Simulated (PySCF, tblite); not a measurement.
# C5H11NO: Lewis adducts, NMR shifts

Aim: compute the Lewis adducts, NMR shifts of C5H11NO (`CCC(=O)N(C)C`).

Computed with tblite 0.8.0 and PySCF 2.14.0 and routines of our own; the level stands in each step. Atoms count from 0.

## 1. The system as given

18 atoms, charge 0, multiplicity 1; geometry from: start built from the parent or by distance geometry.

## 2. Optimising the geometry with GFN2-xTB

What the job is given:

```
{"job": {"kind": "relax", "xc": "GFN2-xTB", "basis": "xTB"}, "charge": 0, "multiplicity": 1}
C      2.728500     0.276900     0.222800
C      1.238100     0.176100     0.601200
C      0.337300     0.128200    -0.577600
O      0.759200     0.225400    -1.748500
N     -1.047200     0.022600    -0.305200
C     -1.609400    -0.289400     0.982700
C     -1.949100    -0.118500    -1.455300
H      3.358700     0.311700     1.124200
H      3.029000    -0.572100    -0.393600
H      2.885200     1.197400    -0.336500
H      1.106100    -0.757500     1.194100
H      0.976200     1.020900     1.248300
H     -2.594600     0.180800     1.105100
H     -0.960200     0.073700     1.795200
H     -1.704100    -1.357100     1.075000
H     -2.181100    -1.185600    -1.550500
H     -2.872000     0.431200    -1.237100
H     -1.518200     0.248100    -2.374500
```

Started as:

```console
OMP_NUM_THREADS=1 python redox_run.py task.json out
```

This one command runs all jobs of the session in turn.

What it wrote:

```text
step      E/eV     max force
  0    -634.27459    2.535
  1    -634.39254    2.362
  2    -634.42737    0.719
  3    -634.44094    0.389
  4    -634.45162    0.254
  5    -634.45760    0.191
  6    -634.46080    0.142
  7    -634.46393    0.163
  8    -634.46619    0.152
  9    -634.46768    0.108
 10    -634.46878    0.082
 11    -634.46986    0.088
 12    -634.47094    0.080
 13    -634.47202    0.072
 14    -634.47310    0.082
 15    -634.47420    0.099
 16    -634.47518    0.091
 17    -634.47589    0.074
 18    -634.47643    0.057
 19    -634.47697    0.065
 20    -634.47760    0.093
 21    -634.47826    0.087
 22    -634.47883    0.052
 23    -634.47927    0.055
 24    -634.47965    0.051
 25    -634.47997    0.043
 26    -634.48022    0.035
 27    -634.48041    0.034
 28    -634.48059    0.036
 29    -634.48078    0.038
 30    -634.48101    0.042
 31    -634.48130    0.044
 32    -634.48165    0.049
 33    -634.48207    0.058
 34    -634.48250    0.050
 35    -634.48292    0.049
 36    -634.48336    0.054
 37    -634.48380    0.052
 38    -634.48418    0.055
 39    -634.48445    0.039
 40    -634.48464    0.033
 41    -634.48482    0.039
 42    -634.48501    0.041
 43    -634.48522    0.034
 44    -634.48543    0.035
 45    -634.48565    0.038
 46    -634.48591    0.044
 47    -634.48622    0.056
 48    -634.48656    0.047
 49    -634.48688    0.039
 50    -634.48711    0.030
 51    -634.48724    0.029
 52    -634.48732    0.024
 53    -634.48738    0.027
 54    -634.48746    0.023
 55    -634.48755    0.018
 56    -634.48761    0.016
 57    -634.48766    0.017
 58    -634.48774    0.027
 59    -634.48785    0.036
 60    -634.48797    0.031
 61    -634.48807    0.021
 62    -634.48812    0.014
 63    -634.48815    0.018
 64    -634.48819    0.017
 65    -634.48824    0.015
 66    -634.48827    0.015
 67    -634.48832    0.018
 68    -634.48838    0.023
 69    -634.48846    0.025
 70    -634.48854    0.023
 71    -634.48860    0.017
 72    -634.48864    0.014
 73    -634.48868    0.017
 74    -634.48874    0.021
 75    -634.48880    0.021
 76    -634.48887    0.019
 77    -634.48895    0.022
 78    -634.48905    0.027
 79    -634.48914    0.022
 80    -634.48922    0.020
 81    -634.48930    0.018
 82    -634.48938    0.023
 83    -634.48949    0.030
 84    -634.48962    0.028
 85    -634.48974    0.029
 86    -634.48981    0.039
 87    -634.48993    0.029
 88    -634.49004    0.021
 89    -634.49017    0.021
 90    -634.49021    0.019
 91    -634.49027    0.015
 92    -634.49032    0.012
 93    -634.49037    0.026
 94    -634.49043    0.033
 95    -634.49049    0.030
 96    -634.49056    0.021
 97    -634.49062    0.022
 98    -634.49069    0.018
 99    -634.49078    0.021
100    -634.49086    0.021
101    -634.49103    0.028
102    -634.49119    0.031
103    -634.49121    0.043
104    -634.49144    0.032
105    -634.49156    0.028
106    -634.49173    0.015
107    -634.49178    0.011
108    -634.49184    0.021
109    -634.49187    0.018
110    -634.49189    0.007
```

Hardware: 1 thread of Arm Neoverse V1, shared host.

Step by step: (not every step is listed)

| step | energy from step 0 (eV) | largest force (eV/Å) |
| --- | --- | --- |
| 0 | 0.0000 | 2.5348 |
| 1 | -0.1180 | 2.3625 |
| 2 | -0.1528 | 0.7193 |
| 3 | -0.1663 | 0.3893 |
| 4 | -0.1770 | 0.2541 |
| 5 | -0.1830 | 0.1906 |
| 6 | -0.1862 | 0.1419 |
| 7 | -0.1893 | 0.1626 |
| 8 | -0.1916 | 0.1516 |
| 17 | -0.2013 | 0.0735 |
| 26 | -0.2056 | 0.0346 |
| 35 | -0.2083 | 0.0489 |
| 44 | -0.2108 | 0.0351 |
| 53 | -0.2128 | 0.0269 |
| 62 | -0.2135 | 0.0144 |
| 71 | -0.2140 | 0.0172 |
| 80 | -0.2146 | 0.0202 |
| 89 | -0.2156 | 0.0208 |
| 98 | -0.2161 | 0.0182 |
| 105 | -0.2170 | 0.0279 |
| 106 | -0.2171 | 0.0147 |
| 107 | -0.2172 | 0.0112 |
| 108 | -0.2173 | 0.0206 |
| 109 | -0.2173 | 0.0185 |
| 110 | -0.2173 | 0.0071 |

Close pairs (by a distance rule), those that changed most:

| bond | before (Å) | after (Å) | change (Å) |
| --- | --- | --- | --- |
| C2–N4 | 1.415 | 1.359 | -0.056 |
| C1–C2 | 1.484 | 1.520 | +0.036 |
| C2–O3 | 1.248 | 1.216 | -0.033 |
| N4–C6 | 1.468 | 1.446 | -0.023 |
| C1–H10 | 1.114 | 1.092 | -0.021 |
| C5–H14 | 1.076 | 1.095 | +0.019 |
| C0–C1 | 1.541 | 1.523 | -0.018 |
| C0–H7 | 1.100 | 1.087 | -0.013 |

The end geometry stands in the next job.

## 3. Harmonic vibrations with GFN2-xTB

What the job is given:

```
{"job": {"kind": "ir", "xc": "GFN2-xTB", "basis": "xTB"}, "charge": 0, "multiplicity": 1}
C      2.685005     0.264342     0.213014
C      1.226963     0.120513     0.629163
C      0.310492     0.149819    -0.583346
O      0.723079     0.335980    -1.711563
N     -1.010267    -0.039152    -0.327339
C     -1.550377    -0.305522     0.983437
C     -1.940296    -0.094836    -1.432905
H      3.332961     0.255427     1.086268
H      2.968496    -0.550061    -0.448301
H      2.827923     1.196935    -0.325740
H      1.078775    -0.819601     1.165261
H      0.951178     0.938902     1.299090
H     -2.633723    -0.211532     0.938940
H     -1.175863     0.408379     1.717729
H     -1.306620    -1.317057     1.324821
H     -2.411572    -1.078957    -1.489942
H     -2.713334     0.668495    -1.321120
H     -1.380338     0.090561    -2.347443
```

What it wrote:

```text
mode    cm-1     km/mol
  1      52.5      1.52
  2      91.8      0.40
  3     118.6      2.65
  4     156.1      0.11
  5     187.1      0.21
  6     210.1      2.22
  7     226.0      5.37
  8     324.9      9.24
  9     382.3      5.64
 10     478.4      2.07
 11     541.1     12.53
 12     593.5      4.25
 13     790.9      2.01
 14     829.9     27.43
 15     966.6      7.41
 16    1044.8      4.96
 17    1051.1      5.35
 18    1055.4      2.08
 19    1091.8      3.80
 20    1098.9     36.41
 21    1114.3      1.15
 22    1136.6    116.82
 23    1241.8      0.30
 24    1278.2     23.47
 25    1307.4      4.23
 26    1380.8     82.63
 27    1395.3     39.43
 28    1410.0      3.48
 29    1427.9     28.68
 30    1451.7      6.80
 31    1466.9     14.91
 32    1479.3      5.36
 33    1486.0      2.04
 34    1487.7      6.76
 35    1488.9     14.78
 36    1499.7      4.34
 37    1724.1    509.27
 38    2932.2     36.10
 39    2954.4     20.98
 40    2957.9     48.86
 41    2969.7     21.48
 42    2976.1     46.51
 43    2995.9     28.45
 44    3030.0     17.08
 45    3035.1     46.62
 46    3038.4      4.89
 47    3050.8     27.26
 48    3058.0     17.79
ZPE 407.129  H(298)-E 433.750  G(298)-E 319.842 kJ/mol  S 382.05 J/(mol K)
```

Hardware: 1 thread of Arm Neoverse V1, shared host.

Which atoms move in the most intense modes:

| cm⁻¹ | km/mol | atoms |
| --- | --- | --- |
| 1099 | 36.4 | C1 28 %, C0 17 % |
| 1137 | 116.8 | C2 26 %, C1 12 % |
| 1381 | 82.6 | N4 24 %, H17 20 %, C2 14 %, C6 12 % |
| 1395 | 39.4 | H15 19 %, H16 19 %, H17 18 %, N4 10 % |
| 1724 | 509.3 | C2 64 %, O3 33 % |
| 2958 | 48.9 | H15 59 %, H16 31 % |
| 2976 | 46.5 | H16 62 %, H15 33 % |
| 3035 | 46.6 | H7 93 % |

## 4. Relaxing the molecule at PBE0-D3(BJ)/ma-def2-SVP

The job, as its differences from that of step 3:

```diff
@@ -1,2 +1,2 @@
-{"job": {"kind": "ir", "xc": "GFN2-xTB", "basis": "xTB"}, "charge": 0, "multiplicity": 1}
+{"job": {"xc": "PBE0", "basis": "ma-def2-SVP", "d3": "d3bj", "grid": 1, "kind": "geom"}, "charge": 0, "multiplicity": 1}
 C      2.685005     0.264342     0.213014
```

What it wrote:

```text
step   0  E = -326.54553345  max force = 0.013942
step   1  E = -326.54705306  max force = 0.002233
step   2  E = -326.54713355  max force = 0.000293
step   3  E = -326.54725786  max force = 0.002162
step   4  E = -326.54734153  max force = 0.002209
step   5  E = -326.54740927  max force = 0.000648
step   6  E = -326.54741676  max force = 0.000305
optimisation converged
```

Run time: 86 s. Hardware: 1 thread of Arm Neoverse V1, shared host; peak memory 0.74 GiB.

The steps of the relaxation:

| step | energy from step 0 (eV) | largest force component (eV/Å) |
| --- | --- | --- |
| 0 | 0.0000 | 0.7169 |
| 1 | -0.0414 | 0.1148 |
| 2 | -0.0435 | 0.0151 |
| 3 | -0.0469 | 0.1112 |
| 4 | -0.0492 | 0.1136 |
| 5 | -0.0510 | 0.0333 |
| 6 | -0.0512 | 0.0157 |

Distances of close pairs at the start and the end, largest changes first:

| bond | before (Å) | after (Å) | change (Å) |
| --- | --- | --- | --- |
| C5–H12 | 1.088 | 1.102 | +0.014 |
| C0–H7 | 1.087 | 1.100 | +0.013 |
| C0–H9 | 1.086 | 1.099 | +0.013 |
| C6–H15 | 1.093 | 1.105 | +0.012 |
| C0–H8 | 1.087 | 1.099 | +0.012 |
| C2–N4 | 1.359 | 1.370 | +0.012 |
| C1–H10 | 1.092 | 1.104 | +0.012 |
| C5–H14 | 1.095 | 1.106 | +0.011 |

The final coordinates are the input of the step that follows.

| at the end point | value |
| --- | --- |
| point group (found at 0.08 Å tolerance) | C1 |
| rotational constants (GHz, main isotopes) | 4.720, 1.830, 1.365 |
| dipole moment (D) | 3.83 |

## 5. Single point (C5H11NO): wB97X-D3(BJ)/ma-def2-SVP

Geometry: PBE0-D3(BJ)/ma-def2-SVP.

What the job is given:

```
{"job": {"kind": "sp", "xc": "wB97X", "basis": "ma-def2-SVP", "d3": "d3bj", "grid": 2}, "charge": 0, "multiplicity": 1}
C      2.684714     0.460906     0.188922
C      1.246119     0.232051     0.610697
C      0.311928     0.086970    -0.581013
O      0.738988     0.140543    -1.722915
N     -1.020142    -0.100206    -0.319165
C     -1.577520    -0.295156     0.994486
C     -1.923346    -0.315584    -1.423643
H      3.335791     0.549815     1.071120
H      3.050044    -0.367052    -0.434350
H      2.780121     1.377954    -0.409155
H      1.166282    -0.673242     1.237325
H      0.894963     1.064994     1.244140
H     -2.542864     0.230882     1.068442
H     -0.923130     0.105342     1.775452
H     -1.761530    -1.364681     1.210253
H     -2.268072    -1.364757    -1.460234
H     -2.808068     0.334687    -1.326829
H     -1.399783    -0.084611    -2.358079
```

What it wrote:

```text
coarse grid: 14400 points
cycle   1  E = -326.8649198751  dE =  1.097e+00  |g| = 8.325e-01  |ddm| = 4.671e+00
cycle   2  E = -326.7259421228  dE =  1.390e-01  |g| = 1.252e+00  |ddm| = 3.886e+00
cycle   3  E = -327.0169212982  dE = -2.910e-01  |g| = 5.549e-02  |ddm| = 2.451e+00
cycle   4  E = -327.0176150942  dE = -6.938e-04  |g| = 3.938e-02  |ddm| = 1.538e-01
cycle   5  E = -327.0179399026  dE = -3.248e-04  |g| = 7.143e-03  |ddm| = 5.772e-02
cycle   6  E = -327.0179615903  dE = -2.169e-05  |g| = 3.238e-03  |ddm| = 2.634e-02
cycle   7  E = -327.0179659261  dE = -4.336e-06  |g| = 1.136e-03  |ddm| = 1.504e-02
final grid: 137336 points
cycle   8  E = -327.0619744004  dE = -2.222e-05  |g| = 5.874e-03  |ddm| = 4.879e-02
cycle   9  E = -327.0619709274  dE =  3.473e-06  |g| = 7.629e-03  |ddm| = 1.838e-02
cycle  10  E = -327.0619814482  dE = -1.052e-05  |g| = 5.156e-04  |ddm| = 1.048e-02
cycle  11  E = -327.0619815185  dE = -7.028e-08  |g| = 2.346e-04  |ddm| = 8.612e-04
cycle  12  E = -327.0619815362  dE = -1.772e-08  |g| = 5.439e-05  |ddm| = 6.134e-04
cycle  13  E = -327.0619815377  dE = -1.460e-09  |g| = 3.127e-05  |ddm| = 1.623e-04
converged SCF energy = -327.0619815377
```

It took 11 s on 1 thread of Arm Neoverse V1, shared host; peak memory 0.94 GiB.

## 6. Geometry optimisation with GFN2-xTB

This step treats C₅H₁₂NO−, `CC[C@@H]([O-])N(C)C`.

What the job is given:

```
{"job": {"kind": "relax", "xc": "GFN2-xTB", "basis": "xTB"}, "charge": -1, "multiplicity": 1}
C      2.701000     0.454800     0.183600
C      1.235400     0.240700     0.587700
C      0.329400     0.079400    -0.577800
O      0.736500     0.155200    -1.743500
N     -1.023400    -0.104000    -0.307800
C     -1.588500    -0.296900     0.985700
C     -1.922900    -0.309800    -1.434600
H      3.347200     0.558800     1.076100
H      3.059100    -0.373900    -0.435600
H      2.770800     1.375300    -0.403900
H      1.159400    -0.677200     1.230500
H      0.886500     1.058300     1.244000
H     -2.554000     0.233200     1.085000
H     -0.915700     0.103400     1.766600
H     -1.769000    -1.347800     1.210800
H     -2.274400    -1.362800    -1.439200
H     -2.806900     0.340900    -1.323800
H     -1.403300    -0.096000    -2.361600
H      0.064900     1.151600    -0.758700
```

What it wrote:

```text
step      E/eV     max force
  0    -648.20184   12.292
  1    -650.47119    5.283
  2    -651.20213    3.024
  3    -651.80278    1.348
  4    -651.88948    1.097
  5    -652.01923    0.613
  6    -652.04378    0.483
  7    -652.07938    0.359
  8    -652.09123    0.330
  9    -652.11045    0.348
 10    -652.12140    0.303
 11    -652.13116    0.271
 12    -652.14050    0.259
 13    -652.15189    0.307
 14    -652.16268    0.264
 15    -652.17194    0.234
 16    -652.18018    0.222
 17    -652.18958    0.218
 18    -652.20047    0.245
 19    -652.21083    0.263
 20    -652.21998    0.258
 21    -652.22930    0.241
 22    -652.23968    0.262
 23    -652.25058    0.249
 24    -652.26032    0.187
 25    -652.26780    0.181
 26    -652.27390    0.187
 27    -652.27999    0.196
 28    -652.28631    0.185
 29    -652.29250    0.206
 30    -652.29840    0.200
 31    -652.30513    0.184
 32    -652.31532    0.199
 33    -652.32341    0.222
 34    -652.33271    0.184
 35    -652.34067    0.196
 36    -652.34679    0.168
 37    -652.35141    0.135
 38    -652.35543    0.298
 39    -652.36014    0.199
 40    -652.36632    0.180
 41    -652.37124    0.191
 42    -652.37555    0.162
 43    -652.37891    0.131
 44    -652.38149    0.100
 45    -652.38344    0.093
 46    -652.38486    0.077
 47    -652.38589    0.070
 48    -652.38689    0.085
 49    -652.38811    0.105
 50    -652.38999    0.126
 51    -652.39229    0.126
 52    -652.39454    0.112
 53    -652.39635    0.105
 54    -652.39811    0.096
 55    -652.40017    0.131
 56    -652.40261    0.153
 57    -652.40486    0.128
 58    -652.40681    0.113
 59    -652.40847    0.106
 60    -652.41043    0.113
 61    -652.41282    0.122
 62    -652.41489    0.084
 63    -652.41640    0.073
 64    -652.41753    0.070
 65    -652.41848    0.117
 66    -652.41947    0.092
 67    -652.42059    0.090
 68    -652.42202    0.086
 69    -652.42344    0.094
 70    -652.42486    0.083
 71    -652.42598    0.091
 72    -652.42696    0.078
 73    -652.42781    0.079
 74    -652.42849    0.058
 75    -652.42889    0.043
 76    -652.42918    0.048
 77    -652.42949    0.054
 78    -652.42987    0.042
 79    -652.43016    0.031
 80    -652.43037    0.034
 81    -652.43071    0.050
 82    -652.43125    0.070
 83    -652.43196    0.063
 84    -652.43262    0.057
 85    -652.43316    0.054
 86    -652.43372    0.060
 87    -652.43447    0.078
 88    -652.43536    0.076
 89    -652.43612    0.084
 90    -652.43667    0.072
 91    -652.43719    0.056
 92    -652.43783    0.065
 93    -652.43848    0.056
 94    -652.43892    0.079
 95    -652.43927    0.069
 96    -652.43962    0.058
 97    -652.44010    0.074
 98    -652.44068    0.069
 99    -652.44130    0.058
100    -652.44174    0.035
101    -652.44198    0.033
102    -652.44215    0.042
103    -652.44235    0.034
104    -652.44263    0.032
105    -652.44294    0.046
106    -652.44315    0.045
107    -652.44361    0.046
108    -652.44413    0.054
109    -652.44483    0.059
110    -652.44555    0.060
111    -652.44609    0.046
112    -652.44641    0.039
113    -652.44663    0.030
114    -652.44681    0.028
115    -652.44698    0.023
116    -652.44718    0.029
117    -652.44740    0.034
118    -652.44763    0.035
119    -652.44788    0.036
120    -652.44814    0.032
121    -652.44840    0.035
122    -652.44864    0.034
123    -652.44883    0.038
124    -652.44901    0.032
125    -652.44920    0.024
126    -652.44945    0.032
127    -652.44976    0.038
128    -652.45006    0.055
129    -652.45038    0.050
130    -652.45074    0.051
131    -652.45139    0.054
132    -652.45186    0.061
133    -652.45251    0.069
134    -652.45304    0.042
135    -652.45334    0.077
136    -652.45367    0.076
137    -652.45404    0.057
138    -652.45431    0.027
139    -652.45449    0.020
140    -652.45461    0.021
141    -652.45471    0.033
142    -652.45480    0.028
143    -652.45491    0.020
144    -652.45498    0.017
145    -652.45504    0.017
146    -652.45513    0.018
147    -652.45522    0.020
148    -652.45532    0.023
149    -652.45542    0.024
150    -652.45551    0.019
151    -652.45558    0.015
152    -652.45564    0.016
153    -652.45568    0.016
154    -652.45572    0.014
155    -652.45575    0.012
156    -652.45578    0.011
157    -652.45581    0.010
158    -652.45585    0.014
159    -652.45589    0.017
160    -652.45596    0.022
161    -652.45606    0.027
162    -652.45622    0.034
163    -652.45644    0.041
164    -652.45673    0.042
165    -652.45702    0.034
166    -652.45724    0.028
167    -652.45741    0.025
168    -652.45755    0.021
169    -652.45761    0.015
170    -652.45763    0.011
171    -652.45764    0.005
```

Hardware: 1 thread of Arm Neoverse V1, shared host.

Relaxation path: (not every step is listed)

| step | energy from step 0 (eV) | largest force (eV/Å) |
| --- | --- | --- |
| 0 | 0.0000 | 12.2917 |
| 1 | -2.2694 | 5.2826 |
| 2 | -3.0003 | 3.0239 |
| 3 | -3.6009 | 1.3476 |
| 4 | -3.6876 | 1.0975 |
| 5 | -3.8174 | 0.6127 |
| 6 | -3.8419 | 0.4831 |
| 7 | -3.8775 | 0.3593 |
| 8 | -3.8894 | 0.3303 |
| 23 | -4.0487 | 0.2494 |
| 38 | -4.1536 | 0.2977 |
| 53 | -4.1945 | 0.1049 |
| 68 | -4.2202 | 0.0856 |
| 83 | -4.2301 | 0.0632 |
| 98 | -4.2388 | 0.0694 |
| 113 | -4.2448 | 0.0297 |
| 128 | -4.2482 | 0.0549 |
| 143 | -4.2531 | 0.0201 |
| 158 | -4.2540 | 0.0144 |
| 166 | -4.2554 | 0.0279 |
| 167 | -4.2556 | 0.0252 |
| 168 | -4.2557 | 0.0206 |
| 169 | -4.2558 | 0.0146 |
| 170 | -4.2558 | 0.0110 |
| 171 | -4.2558 | 0.0049 |

Distances of close pairs at the start and the end, largest changes first:

| bond | before (Å) | after (Å) | change (Å) |
| --- | --- | --- | --- |
| C2–N4 | 1.392 | 1.561 | +0.169 |
| C1–C2 | 1.485 | 1.573 | +0.088 |
| C2–O3 | 1.237 | 1.283 | +0.046 |
| C2–H18 | 1.119 | 1.157 | +0.038 |
| C1–H10 | 1.123 | 1.091 | -0.032 |
| N4–C6 | 1.456 | 1.437 | -0.020 |
| C0–C1 | 1.535 | 1.520 | -0.015 |
| C5–H13 | 1.106 | 1.091 | -0.015 |

The end geometry stands in the next job.

## 7. Vibrational analysis with GFN2-xTB

What the job is given:

```
{"job": {"kind": "ir", "xc": "GFN2-xTB", "basis": "xTB"}, "charge": -1, "multiplicity": 1}
C      2.656543     0.659811     0.229013
C      1.380393    -0.141275     0.430870
C      0.272469     0.359838    -0.566764
O      0.575451     0.244312    -1.807757
N     -0.984681    -0.458312    -0.135868
C     -1.742321     0.165299     0.907399
C     -1.802247    -0.787835    -1.270504
H      3.500158     0.237805     0.782593
H      2.886619     0.662103    -0.834481
H      2.512970     1.692668     0.548710
H      1.560735    -1.191795     0.197575
H      1.039170    -0.068905     1.467545
H     -2.248322     1.102534     0.587219
H     -1.091256     0.408223     1.748402
H     -2.519410    -0.524255     1.264455
H     -2.291274    -1.760213    -1.127932
H     -2.582459    -0.032179    -1.482247
H     -1.111304    -0.824006    -2.119005
H      0.020686     1.439242    -0.235752
```

What it wrote:

```text
mode    cm-1     km/mol
  1      62.4      6.35
  2      69.3      2.83
  3     174.4      4.32
  4     198.4      1.02
  5     216.8      5.08
  6     225.3      2.90
  7     295.5     12.74
  8     332.5      9.08
  9     360.9     10.97
 10     437.2      4.96
 11     479.9      7.45
 12     546.9     13.01
 13     751.0    163.07
 14     796.5     52.77
 15     865.9     61.12
 16     963.6    102.45
 17    1018.1      4.91
 18    1043.3      2.35
 19    1069.5     38.30
 20    1088.3     11.87
 21    1093.5      0.29
 22    1140.0     19.60
 23    1204.8     58.85
 24    1223.7     27.36
 25    1239.7      4.00
 26    1263.9     56.71
 27    1300.0     81.76
 28    1318.7    158.42
 29    1367.3      4.34
 30    1380.5     12.48
 31    1404.7    233.06
 32    1410.8     32.73
 33    1470.3     10.92
 34    1484.0      4.11
 35    1495.7     15.68
 36    1501.0      1.15
 37    1503.1      2.12
 38    1507.9      9.32
 39    1515.2      2.28
 40    2140.9    500.57
 41    2687.6    169.68
 42    2756.1    229.79
 43    2868.1     38.73
 44    2877.9    301.53
 45    2920.9     82.76
 46    2922.7     53.48
 47    2934.2    136.57
 48    2977.2     42.30
 49    2979.1     85.74
 50    2989.0    140.37
 51    3024.3     26.54
ZPE 424.070  H(298)-E 450.471  G(298)-E 337.792 kJ/mol  S 377.93 J/(mol K)
```

Which atoms move in the most intense modes:

| cm⁻¹ | km/mol | atoms |
| --- | --- | --- |
| 751 | 163.1 | C2 62 % |
| 1319 | 158.4 | H18 30 %, C2 28 %, O3 16 % |
| 1405 | 233.1 | H18 22 %, C2 15 %, H14 11 % |
| 2141 | 500.6 | H18 95 % |
| 2688 | 169.7 | H12 91 % |
| 2756 | 229.8 | H16 88 % |
| 2878 | 301.5 | H15 48 %, H14 42 % |
| 2989 | 140.4 | H9 79 %, H10 13 % |

(Part 1 of 3 ends here.)
